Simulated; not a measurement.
**The pair Br···H₂Se, charge −1: a pair, distance and angle**

How does the energy of the pair Br···H₂Se, charge −1 change over two coordinates at once? A grid of runs gives the map.

Method: RHF/def2-SVPD; program: unnamed code.

## 1. The system as given

4 atoms, charge -1, spin multiplicity 1.

Atoms are counted from 1 here; the program's logs count them from 0.

Bond lengths: Se2–H3 1.484 Å, Se2–H4 1.625 Å. Angles: H3–Se2–H4 91.4°.

As a file:

```xyz
4

Br    0.57122   -0.71020   -2.15082
Se    0.03769   -0.03782    1.34768
H    -0.88279    1.08363    1.03547
H     0.27388   -0.33551   -0.23233
```

## 2. Geometry optimisation

Input file input.yaml:

```yaml
crystal:
  periodic: [false, false, false]
  atoms:
    - { symbol: Br, position_ang: [0.571222, -0.710202, -2.150817] }
    - { symbol: Se, position_ang: [0.037689, -0.037817, 1.347676] }
    - { symbol: H, position_ang: [-0.882794, 1.083632, 1.035472] }
    - { symbol: H, position_ang: [0.273883, -0.335513, -0.232331] }
total_charge: -1
basis:
  gaussian: { orbitals: def2-SVPD }
hamiltonian:
  xc: hf
output:
  forces: true
relax:
  f_tol: 0.003
  max_steps: 120
```

On the command line:

```bash
dft run input.yaml --threads 1 --pin off --max-ram 2560MiB --backend cpu --events-out ev --progress --plain --runs-dir out
```

Standard output, cut to the lines that bear on the results:

```text
Warning: RAYON_NUM_THREADS=1 ignored (pool sized by the plan → 1); use --threads N
[...]
Functional definition: HF
[...]
994 factors; integrals over basis functions are off by at most 4.8e-4 eV
[...]
mean field -135319.16556074 eV, -4972.8876117326 hartree, gradient 2.5e-5 eV, S^2 0.000000; 0 other end points of the search recorded, 0 dependent functions left out
[...]
reference -135319.16556074 eV, -4972.8876117326 hartree; 36, 36 occupied and 62, 62 virtual orbitals, 994 factors
relax step   1: F+E_penalty+E_count = -135319.16556074 eV  Δ(F+E_penalty+E_count) = +0.000e0 eV  max|allowed force component| = 1.351e0 eV/Å  Δτ_max = 0.0000 Å  (32 SCF iters, accepted)
[...]
relax step   7: F+E_penalty+E_count = -135319.43502837 eV  Δ(F+E_penalty+E_count) = -2.791e-4 eV  max|allowed force component| = 8.641e-3 eV/Å  Δτ_max = 0.0195 Å  (34 SCF iters, accepted)
[...]
relax step   8: F+E_penalty+E_count = -135319.43504648 eV  Δ(F+E_penalty+E_count) = -1.811e-5 eV  max|allowed force component| = 1.913e-3 eV/Å  Δτ_max = 0.0064 Å  (25 SCF iters, accepted)
994 factors; integrals over basis functions are off by at most 5.7e-4 eV
[...]
mean field -135319.43504648 eV, -4972.8975151507 hartree, gradient 1.5e-5 eV, S^2 0.000000; 1 other end points of the search recorded, 0 dependent functions left out
[...]
reference -135319.43504648 eV, -4972.8975151507 hartree; 36, 36 occupied and 62, 62 virtual orbitals, 994 factors
Total energy: -135319.43504648 eV, -4972.8975151507 hartree
Atom 0 at     0.654848    -0.814596    -2.543136 Å, force     0.000197    -0.000243    -0.000240 eV/Å
Atom 1 at     0.003239     0.004689     1.413411 Å, force     0.001566    -0.001913     0.000012 eV/Å
Atom 2 at    -0.902697     1.108518     1.134792 Å, force    -0.000755     0.000916    -0.000839 eV/Å
Atom 3 at     0.244610    -0.298511    -0.005067 Å, force    -0.001007     0.001239     0.001067 eV/Å
Dipole moment:    -0.316973     0.395441     1.416512 e Å
```

Wall time 21 s (1 thread of Arm Neoverse V2, shared host); peak memory 0.2 GiB.

Step by step: (the energy doesn't fall at every step)

```tsv
step	energy from step 1 (eV)	largest force component (eV/Å)
1	0.0000	1.3507
2	-0.1440	1.1154
3	-0.0210	4.1231
4	-0.2446	0.3540
5	-0.2656	0.0915
6	-0.2692	0.0416
7	-0.2695	0.0086
8	-0.2695	0.0019
```

Close pairs (by a distance rule), those that changed most:

```tsv
bond	before (Å)	after (Å)	change (Å)
Se2–H4	1.625	1.470	-0.155
Se2–H3	1.484	1.455	-0.029
```

## 3. Reference: H₂Se by itself, as typed

Input file input.yaml:

```yaml
crystal:
  periodic: [false, false, false]
  atoms:
    - { symbol: Se, position_ang: [0.003239, 0.004689, 1.413411] }
    - { symbol: H, position_ang: [-0.902697, 1.108518, 1.134792] }
    - { symbol: H, position_ang: [0.24461, -0.298511, -0.005067] }
basis:
  gaussian: { orbitals: def2-SVPD }
hamiltonian:
  xc: hf
output:
  forces: true
```

On the command line:

```bash
dft run input.yaml --threads 1 --pin off --max-ram 2560MiB --backend cpu --events-out ev --progress --plain --runs-dir out
```

Standard output, cut to the lines that bear on the results:

```text
Warning: RAYON_NUM_THREADS=1 ignored (pool sized by the plan → 1); use --threads N
[...]
[... 1 set-up line as earlier in the session ...]
[...]
549 factors; integrals over basis functions are off by at most 1.1e-3 eV
[...]
mean field -65326.62142887 eV, -2400.7090575367 hartree, gradient 8.6e-6 eV, S^2 0.000000; 0 other end points of the search recorded, 0 dependent functions left out
[...]
reference -65326.62142887 eV, -2400.7090575367 hartree; 18, 18 occupied and 39, 39 virtual orbitals, 549 factors
Total energy: -65326.62142887 eV, -2400.7090575367 hartree
Atom 0 at     0.003239     0.004689     1.413411 Å, force     0.085654    -0.106329    -0.295858 eV/Å
Atom 1 at    -0.902697     1.108518     1.134792 Å, force     0.014062    -0.017511    -0.057626 eV/Å
Atom 2 at     0.244610    -0.298511    -0.005067 Å, force    -0.099715     0.123840     0.353484 eV/Å
Dipole moment:    -0.059963     0.072265    -0.148897 e Å
```

It took 0.54 s on 1 thread of Arm Neoverse V2, shared host; peak memory 0.082 GiB.

## 4. The part Br− alone, at the geometry typed

Input file input.yaml:

```yaml
crystal:
  periodic: [false, false, false]
  atoms:
    - { symbol: Br, position_ang: [0.654848, -0.814596, -2.543136] }
total_charge: -1
basis:
  gaussian: { orbitals: def2-SVPD }
hamiltonian:
  xc: hf
```

On the command line:

```bash
dft run input.yaml --threads 1 --pin off --max-ram 2560MiB --backend cpu --events-out ev --progress --plain --runs-dir out
```

Standard output:

```text
Warning: RAYON_NUM_THREADS=1 ignored (pool sized by the plan → 1); use --threads N
Engine: dft, aarch64-unknown-linux-gnu
[... 1 set-up line as earlier in the session ...]
  exchange = exact_x
  correlation = 0
276 factors; integrals over basis functions are off by at most 5.7e-5 eV
mean field evaluation 1: about -69992.2971 eV, gradient 1.3e1 eV
mean field evaluation 2: about -69992.3068 eV, gradient 1.3e1 eV
mean field evaluation 4: about -69992.5089 eV, gradient 2.7e-1 eV
mean field evaluation 8: about -69992.5098 eV, gradient 5.6e-4 eV
mean field -69992.50980079 eV, -2572.1772925519 hartree, gradient 9.8e-6 eV, S^2 0.000000; 0 other end points of the search recorded, 0 dependent functions left out
reference -69992.50980079 eV, -2572.1772925519 hartree; 18, 18 occupied and 23, 23 virtual orbitals, 276 factors
Total energy: -69992.50980079 eV, -2572.1772925519 hartree
```

Wall time 0.15 s (1 thread of Arm Neoverse V2, shared host); peak memory 0.06 GiB.

## 5. Plan of the scan

- distance Se2···Br1: 13 values from 3.438 to 4.838 Å
- turn of Br1 about Se2: 13 values from −90 to 90 °

Nothing else is relaxed (both partners rigid). Energies count from the ion and the molecule far apart, frozen as in the relaxed pair, each in its own basis (no counterpoise correction). Points are written as (first, second).

Of the runs on the grid, 3 are shown in the steps below; the others differ only in the two coordinates.

## 6. Point (3.552 Å, 0°)

Input file input.yaml:

```yaml
crystal:
  periodic: [false, false, false]
  atoms:
    - { symbol: Br, position_ang: [0.568764, -0.70636, -2.020434] }
    - { symbol: Se, position_ang: [0.003239, 0.004689, 1.413411] }
    - { symbol: H, position_ang: [-0.902697, 1.108518, 1.134792] }
    - { symbol: H, position_ang: [0.24461, -0.298511, -0.005067] }
total_charge: -1
basis:
  gaussian: { orbitals: def2-SVPD }
hamiltonian:
  xc: hf
output:
  forces: true
```

On the command line:

```bash
dft run input.yaml --threads 1 --pin off --max-ram 2560MiB --backend cpu --events-out ev --progress --plain --runs-dir out
```

Standard output, cut to the lines that bear on the results:

```text
Warning: RAYON_NUM_THREADS=1 ignored (pool sized by the plan → 1); use --threads N
[...]
[... 1 set-up line as earlier in the session ...]
[...]
939 factors; integrals over basis functions are off by at most 9.7e-4 eV
[...]
mean field -135319.26099371 eV, -4972.8911188295 hartree, gradient 3.0e-5 eV, S^2 0.000000; 0 other end points of the search recorded, 0 dependent functions left out
[...]
reference -135319.26099371 eV, -4972.8911188295 hartree; 36, 36 occupied and 62, 62 virtual orbitals, 939 factors
Total energy: -135319.26099371 eV, -4972.8911188295 hartree
Atom 0 at     0.568764    -0.706360    -2.020434 Å, force     0.140823    -0.176970    -0.840021 eV/Å
Atom 1 at     0.003239     0.004689     1.413411 Å, force    -0.173875     0.218356     1.013177 eV/Å
Atom 2 at    -0.902697     1.108518     1.134792 Å, force    -0.018244     0.022447     0.029978 eV/Å
Atom 3 at     0.244610    -0.298511    -0.005067 Å, force     0.051296    -0.063833    -0.203133 eV/Å
Dipole moment:    -0.227116     0.282750     0.918218 e Å
```

Wall time 2.2 s (1 thread of Arm Neoverse V2, shared host); peak memory 0.18 GiB.

Energy on the map's scale: −1047 cm⁻¹.

## 7. Point (4.677 Å, 45°)

Changes to input.yaml since step 6:

```diff
@@ -3,3 +3,3 @@
   atoms:
-    - { symbol: Br, position_ang: [0.568764, -0.70636, -2.020434] }
+    - { symbol: Br, position_ang: [2.558757, -3.128182, -0.937925] }
     - { symbol: Se, position_ang: [0.003239, 0.004689, 1.413411] }
```

On the command line:

```bash
dft run input.yaml --threads 1 --pin off --max-ram 2560MiB --backend cpu --events-out ev --progress --plain --runs-dir out
```

Standard output, cut to the lines that bear on the results:

```text
Warning: RAYON_NUM_THREADS=1 ignored (pool sized by the plan → 1); use --threads N
[...]
[... 1 set-up line as earlier in the session ...]
[...]
939 factors; integrals over basis functions are off by at most 1.0e-3 eV
[...]
mean field -135319.27923829 eV, -4972.8917893055 hartree, gradient 1.9e-5 eV, S^2 0.000000; 0 other end points of the search recorded, 0 dependent functions left out
[...]
reference -135319.27923829 eV, -4972.8917893055 hartree; 36, 36 occupied and 62, 62 virtual orbitals, 939 factors
Total energy: -135319.27923829 eV, -4972.8917893055 hartree
Atom 0 at     2.558757    -3.128182    -0.937925 Å, force    -0.054601     0.066694     0.010329 eV/Å
Atom 1 at     0.003239     0.004689     1.413411 Å, force     0.113733    -0.141157    -0.388163 eV/Å
Atom 2 at    -0.902697     1.108518     1.134792 Å, force    -0.046694     0.056761    -0.036122 eV/Å
Atom 3 at     0.244610    -0.298511    -0.005067 Å, force    -0.012437     0.017702     0.413956 eV/Å
Dipole moment:    -1.235876     1.513733     0.914599 e Å
```

It took 2.2 s on 1 thread of Arm Neoverse V2, shared host; peak memory 0.18 GiB.

Energy on the map's scale: −1194 cm⁻¹.

## 8. Point (4.096 Å, 0°)

Changes to input.yaml since step 7:

```diff
@@ -3,3 +3,3 @@
   atoms:
-    - { symbol: Br, position_ang: [2.558757, -3.128182, -0.937925] }
+    - { symbol: Br, position_ang: [0.655375, -0.815259, -2.546339] }
     - { symbol: Se, position_ang: [0.003239, 0.004689, 1.413411] }
```

On the command line:

```bash
dft run input.yaml --threads 1 --pin off --max-ram 2560MiB --backend cpu --events-out ev --progress --plain --runs-dir out
```

Standard output, cut to the lines that bear on the results:

```text
Warning: RAYON_NUM_THREADS=1 ignored (pool sized by the plan → 1); use --threads N
[...]
[... 1 set-up line as earlier in the session ...]
[...]
939 factors; integrals over basis functions are off by at most 9.8e-4 eV
[...]
mean field -135319.43502743 eV, -4972.8975144505 hartree, gradient 2.3e-5 eV, S^2 0.000000; 0 other end points of the search recorded, 0 dependent functions left out
[...]
reference -135319.43502743 eV, -4972.8975144505 hartree; 36, 36 occupied and 62, 62 virtual orbitals, 939 factors
Total energy: -135319.43502743 eV, -4972.8975144505 hartree
Atom 0 at     0.655375    -0.815259    -2.546339 Å, force    -0.000135     0.000175     0.001699 eV/Å
Atom 1 at     0.003239     0.004689     1.413411 Å, force     0.002092    -0.002572    -0.002771 eV/Å
Atom 2 at    -0.902697     1.108518     1.134792 Å, force    -0.000707     0.000858    -0.000993 eV/Å
Atom 3 at     0.244610    -0.298511    -0.005067 Å, force    -0.001249     0.001540     0.002064 eV/Å
Dipole moment:    -0.317438     0.396025     1.419129 e Å
```

Run time: 2.2 s. Hardware: 1 thread of Arm Neoverse V2, shared host; peak memory 0.18 GiB.

On the map this point reads −2450 cm⁻¹.

## 9. The map

169 points were computed. Energies in cm⁻¹, from the ion and the molecule far apart, frozen as in the relaxed pair, each in its own basis (no counterpoise correction):

| turn of Br1 about Se2 (°) ↓, distance Se2···Br1 (Å) → | 3.438 | 3.481 | 3.552 | 3.639 | 3.739 | 3.849 | 3.968 | 4.096 | 4.231 | 4.374 | 4.522 | 4.677 | 4.838 |
| --- | --- | --- | --- | --- | --- | --- | --- | --- | --- | --- | --- | --- | --- |
| 90 | −119 | −196 | −295 | −378 | −434 | −462 | −464 | −445 | −413 | −371 | −326 | −279 | −232 |
| 75 | −672 | −737 | −817 | −877 | −908 | −908 | −882 | −836 | −777 | −709 | −639 | −568 | −501 |
| 60 | −868 | −963 | −1082 | −1177 | −1235 | −1252 | −1234 | −1187 | −1121 | −1042 | −957 | −870 | −784 |
| 45 | −672 | −847 | −1078 | −1281 | −1429 | −1514 | −1541 | −1521 | −1466 | −1386 | −1294 | −1194 | −1092 |
| 30 | −316 | −603 | −989 | −1340 | −1613 | −1791 | −1881 | −1897 | −1855 | −1772 | −1665 | −1545 | −1421 |
| 15 | −111 | −492 | −1008 | −1480 | −1852 | −2103 | −2238 | −2275 | −2235 | −2140 | −2012 | −1866 | −1713 |
| 0 | −54 | −477 | −1047 | −1566 | −1976 | −2253 | −2405 | −2450 | −2411 | −2310 | −2173 | −2015 | −1850 |
| −15 | −18 | −407 | −935 | −1423 | −1812 | −2080 | −2232 | −2284 | −2258 | −2176 | −2059 | −1921 | −1775 |
| −30 | 20 | −315 | −774 | −1199 | −1542 | −1782 | −1924 | −1982 | −1974 | −1918 | −1830 | −1723 | −1607 |
| −45 | 16 | −290 | −708 | −1096 | −1409 | −1629 | −1762 | −1821 | −1821 | −1778 | −1706 | −1615 | −1514 |
| −60 | 33 | −293 | −737 | −1150 | −1482 | −1715 | −1855 | −1914 | −1910 | −1859 | −1777 | −1677 | −1568 |
| −75 | 40 | −338 | −853 | −1329 | −1711 | −1976 | −2129 | −2185 | −2167 | −2093 | −1986 | −1858 | −1722 |
| −90 | 23 | −399 | −969 | −1491 | −1905 | −2187 | −2345 | −2396 | −2363 | −2269 | −2138 | −1987 | −1828 |

On the same grid, largest force on an atom (eV/Å):

```tsv
turn of Br1 about Se2 (°) ↓, distance Se2···Br1 (Å) →	3.438	3.481	3.552	3.639	3.739	3.849	3.968	4.096	4.231	4.374	4.522	4.677	4.838
90	0.48	0.46	0.42	0.42	0.41	0.41	0.41	0.41	0.40	0.40	0.40	0.40	0.40
75	0.51	0.51	0.50	0.49	0.48	0.47	0.46	0.45	0.44	0.44	0.43	0.43	0.42
60	0.59	0.57	0.56	0.54	0.52	0.50	0.49	0.47	0.46	0.45	0.44	0.44	0.43
45	0.59	0.57	0.55	0.53	0.50	0.48	0.47	0.46	0.46	0.45	0.44	0.43	0.42
30	0.89	0.77	0.59	0.42	0.37	0.37	0.36	0.36	0.38	0.39	0.39	0.40	0.40
15	1.18	1.02	0.79	0.57	0.37	0.21	0.18	0.18	0.22	0.27	0.30	0.33	0.34
0	1.53	1.33	1.05	0.77	0.51	0.30	0.13	0.00	0.10	0.18	0.23	0.27	0.30
−15	1.34	1.16	0.92	0.67	0.45	0.27	0.18	0.19	0.20	0.22	0.23	0.27	0.29
−30	1.04	0.90	0.71	0.51	0.38	0.38	0.37	0.37	0.36	0.36	0.36	0.36	0.36
−45	0.95	0.82	0.64	0.53	0.51	0.49	0.47	0.46	0.45	0.44	0.43	0.42	0.42
−60	1.01	0.87	0.68	0.55	0.51	0.49	0.48	0.47	0.46	0.45	0.44	0.44	0.43
−75	1.49	1.34	1.13	0.92	0.74	0.60	0.50	0.43	0.43	0.42	0.42	0.42	0.41
−90	1.88	1.69	1.43	1.17	0.94	0.75	0.61	0.52	0.45	0.41	0.39	0.39	0.39
```

## 10. What came out

| quantity | value |
| --- | --- |
| lowest point | (4.096 Å, 0°), −2450 cm⁻¹ |
| highest computed point | (3.438 Å, −75°), 2490 cm⁻¹ above the lowest |
| largest force on an atom (eV/Å) | 0.00 at (4.096 Å, 0°) to 1.88 at (3.438 Å, −90°); 0.00 at the lowest point |
| time for the whole task | 8.9 min on 1 thread, shared host |

What this shows: The lowest computed point is at (4.096 Å, 0°), −2450 cm⁻¹ from the ion and the molecule far apart, frozen as in the relaxed pair, each in its own basis (no counterpoise correction). The grid is coarse, so the lowest point of the scanned range may lie between grid points; coordinates that were held can hide deeper minima. The grid shows no other well, apart from its symmetry copies. The highest computed point, (3.438 Å, −75°), lies 2490 cm⁻¹ above the lowest. Round the minimum the two coordinates are nearly uncoupled. No counterpoise correction was made, so wells between separate parts tend to come out somewhat too deep.
